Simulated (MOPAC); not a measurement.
# C2H9AlN2 (SMILES C[CH2][Al]([NH2])[NH2]) at PM6

What is the vertical ionisation energy of C2H9AlN2 at PM6? 

Program for the calculation: MOPAC 23.2.5.

16 further runs of the same task are left out: 16 set aside as unsound or not needed.

**1. The system as given**

The species is C2H9AlN2 (14 atoms), meant as a singlet with charge 0. As SMILES, `C[CH2][Al]([NH2])[NH2]`. Geometry: optimised at PM6.

Bond lengths: C1–C2 1.514 Å, C2–Al3 1.947 Å, Al3–N4 1.789 Å, Al3–N5 1.791 Å, C1–H6 1.099 Å, C1–H7 1.100 Å, C1–H8 1.097 Å, C2–H9 1.105 Å, C2–H10 1.102 Å, N4–H11 1.020 Å, N4–H12 1.021 Å, N5–H13 1.020 Å, N5–H14 1.020 Å. Some angles: C1–C2–Al3 109.9°, C2–Al3–N4 121.3°, C2–Al3–N5 119.1°, N4–Al3–N5 119.5°, C1–C2–H9 111.5°, C1–C2–H10 111.9°, Al3–C2–H9 107.5°, Al3–C2–H10 109.0°, C2–C1–H6 112.7°, C2–C1–H7 110.2°.

**2. Vibrational wavenumbers at PM6**

File calc.mop:

```
FORCE THERMO(200,600,200) PM6 AUX(PRECISION=6) T=10M THREADS=1

C[CH2][Al]([NH2])[NH2]
C -1.151756 1 1.359068 1 0.880365 1
C 0.225489 1 1.212659 1 0.267644 1
Al 0.471630 1 -0.605959 1 -0.383762 1
N -0.923469 1 -1.614386 1 -0.870794 1
N 2.134005 1 -1.225814 1 -0.626657 1
H -1.958878 1 1.169960 1 0.159524 1
H -1.299909 1 2.387165 1 1.242136 1
H -1.312111 1 0.703223 1 1.744490 1
H 0.361617 1 1.894845 1 -0.590722 1
H 1.024209 1 1.446576 1 0.989424 1
H -0.785403 1 -2.625374 1 -0.877439 1
H -1.814417 1 -1.411418 1 -0.414959 1
H 2.254762 1 -2.237690 1 -0.668851 1
H 2.865203 1 -0.835434 1 -0.031649 1
```

Started as:

```console
mopac calc.mop
```

calc.out, shortened:

```text
MOPAC v23.2.5
PM6 CALCULATION RESULTS
[...]
           Empirical Formula: C2 H9 N2 Al  =    14 atoms
      MOLECULAR POINT GROUP   :   C1
[...]
 DIPOLE           X         Y         Z       TOTAL
 POINT-CHG.    -0.589     0.380    -1.455     1.615
 HYBRID        -0.544     0.303    -1.356     1.492
 SUM           -1.133     0.682    -2.811     3.107
          GRADIENT NORM =   0.08386
[...]
         ENERGY IS NOT MEANINGFULL. ZERO POINT ENERGY PRINTED
[...]
 FREQUENCY            -4.49         C  1 -- C  2         +23.7% (-99.9%)      0.0%
[...]
 FREQUENCY           154.34         C  1 -- Al 3         +13.6% (322.9%)      5.1%
[...]
 FREQUENCY          2823.51         N  4 -- H 12         +47.5% ( 70.3%)     98.0%
[...]
 FREQUENCY          2825.83         N  5 -- H 14         +47.5% ( 70.2%)     98.0%
[...]
 FREQUENCY          2849.18         N  4 -- H 11         +37.6% ( 60.5%)     97.7%
[...]
 FREQUENCY          2853.55         N  5 -- H 13         +38.6% ( 61.3%)     97.7%
[...]
   TEMP. (K)   PARTITION FUNCTION   H.O.F.    ENTHALPY  HEAT CAPACITY ENTROPY
                                   KCAL/MOL   CAL/MOLE    CAL/K/MOL  CAL/K/MOL
 298.00  VIB.     0.1078D+04                  3361.6383    21.5467    25.1576
         ROT.     0.1723D+06                   888.2803     2.9808    26.9407
         INT.     0.1858D+09                  4249.9186    24.5275    52.0983
         TRA.     0.7993D+27                  1480.4672     4.9680    39.3377
         TOT.                      -19.695    5730.3858    29.4955    91.4360
 200.00  VIB.     0.1615D+03                  1567.6404    15.1306    17.9424
         ROT.     0.9474D+05                   596.1613     2.9808    25.7520
[...]
           FORCE CONSTANT IN CARTESIAN COORDINATES (Millidynes/A)
    ATOM   CHEMICAL       X               Y               Z
   NUMBER   SYMBOL  FORCE CONSTANT  FORCE CONSTANT  FORCE CONSTANT
      1       C        7.387290        6.153641        6.315324
      2       C        7.401567        6.505066        5.929414
      3      Al        6.528449        7.411809        2.258991
      4       N        6.610887        7.055180        1.277861
      5       N        5.228086        6.253503        3.437096
      6       H        1.296059        1.274158        2.859202
      7       H        1.170633        3.664935        0.538263
      8       H        1.312350        1.242498        2.871590
      9       H        1.207795        1.390263        2.862061
     10       H        1.240124        1.487250        2.764434
[...]
 * JOB ENDED NORMALLY *
[...]
```

Wall time 0.54 s (1 thread of Arm Neoverse N1, shared host).

**3. The doublet cation: a single-point energy at PM6**

File run.mop:

```
PM6 UHF 1SCF DOUBLET DISP CHARGE=1 AUX(PRECISION=6) T=10M THREADS=1
PM6 energy

C     -1.151756 +1     1.359068 +1     0.880365 +1
C      0.225489 +1     1.212659 +1     0.267644 +1
Al     0.471630 +1    -0.605959 +1    -0.383762 +1
N     -0.923469 +1    -1.614386 +1    -0.870794 +1
N      2.134005 +1    -1.225814 +1    -0.626657 +1
H     -1.958878 +1     1.169960 +1     0.159524 +1
H     -1.299909 +1     2.387165 +1     1.242136 +1
H     -1.312111 +1     0.703223 +1     1.744490 +1
H      0.361617 +1     1.894845 +1    -0.590722 +1
H      1.024209 +1     1.446576 +1     0.989424 +1
H     -0.785403 +1    -2.625374 +1    -0.877439 +1
H     -1.814417 +1    -1.411418 +1    -0.414959 +1
H      2.254762 +1    -2.237690 +1    -0.668851 +1
H      2.865203 +1    -0.835434 +1    -0.031649 +1
```

Started as:

```console
mopac run.mop
```

run.out, shortened:

```text
MOPAC v23.2.5
PM6 CALCULATION RESULTS
[...]
           Empirical Formula: C2 H9 N2 Al  =    14 atoms
      MOLECULAR POINT GROUP   :   C1
[...]
     SCF FIELD WAS ACHIEVED
[...]
                              SUM =        180.43595 KCAL/MOL = FINAL HEAT OF FORMATION
          TOTAL ENERGY            =       -770.16875 EV
          ELECTRONIC ENERGY       =      -2836.07372 EV
          CORE-CORE REPULSION     =       2065.90498 EV
          COSMO AREA              =        137.00 SQUARE ANGSTROMS
          COSMO VOLUME            =        128.13 CUBIC ANGSTROMS
          IONIZATION POTENTIAL    =         13.707181 EV
          ALPHA SOMO LUMO (EV)    =        -14.436 -3.286
          BETA  SOMO LUMO (EV)    =        -13.707 -8.284
          NO. OF ALPHA ELECTRONS  =         15
          NO. OF BETA  ELECTRONS  =         14
          MOLECULAR WEIGHT        =         88.0880         POINT GROUP:  C1
[...]
              NET ATOMIC CHARGES AND DIPOLE CONTRIBUTIONS
  ATOM NO.   TYPE          CHARGE      No. of ELECS.   s-Pop       p-Pop       d-Pop
    1          C          -0.403947        4.4039     1.06787     3.33608
    2          C          -0.531076        4.5311     1.11384     3.41723
    3         Al           0.842691        2.1573     0.85093     1.22958     0.07681
    4          N          -0.575385        5.5754     1.56085     4.01453
    5          N          -0.160313        5.1603     1.52810     3.63221
    6          H           0.148038        0.8520     0.85196
    7          H           0.168099        0.8319     0.83190
    8          H           0.139079        0.8609     0.86092
    9          H           0.177139        0.8229     0.82286
   10          H           0.160427        0.8396     0.83957
   11          H           0.245005        0.7550     0.75499
   12          H           0.267358        0.7326     0.73264
[...]
 DIPOLE           X         Y         Z       TOTAL
 POINT-CHG.     4.467    -4.207    -0.075     6.136
 HYBRID         0.450    -0.758     0.579     1.054
 SUM            4.917    -4.964     0.503     7.005
[...]
                    (S**2)  =    0.776629
[...]
 * JOB ENDED NORMALLY *
[...]
```

Run time: 0.06 s. Hardware: 1 thread of Arm Neoverse N1, shared host.

**4. Results**

At PM6:

| quantity | value |
| --- | --- |
| run 2, PM6: heat of formation | -19.7 kcal/mol |
| run 2, PM6: lowest harmonic wavenumber | 4i cm⁻¹ (imaginary) |
| run 2, PM6: highest harmonic wavenumber | 2854 cm⁻¹ |
| doublet cation: total energy | -28.30318 Eh |
| doublet cation: HOMO energy (over α and β) | -13.71 eV |
| doublet cation: LUMO energy (over α and β) | -8.28 eV |
| doublet cation: heat of formation | 180.4 kcal/mol |
| doublet cation: ⟨S²⟩ | 0.777 |
| vertical ionisation energy (to the doublet cation) | 8.678 eV |

**Reading.** Removing an electron at fixed nuclei costs 8.68 eV (837 kJ/mol). 1 mode is imaginary (lowest 4i cm⁻¹); so small a value may be numerical noise or a very soft motion.
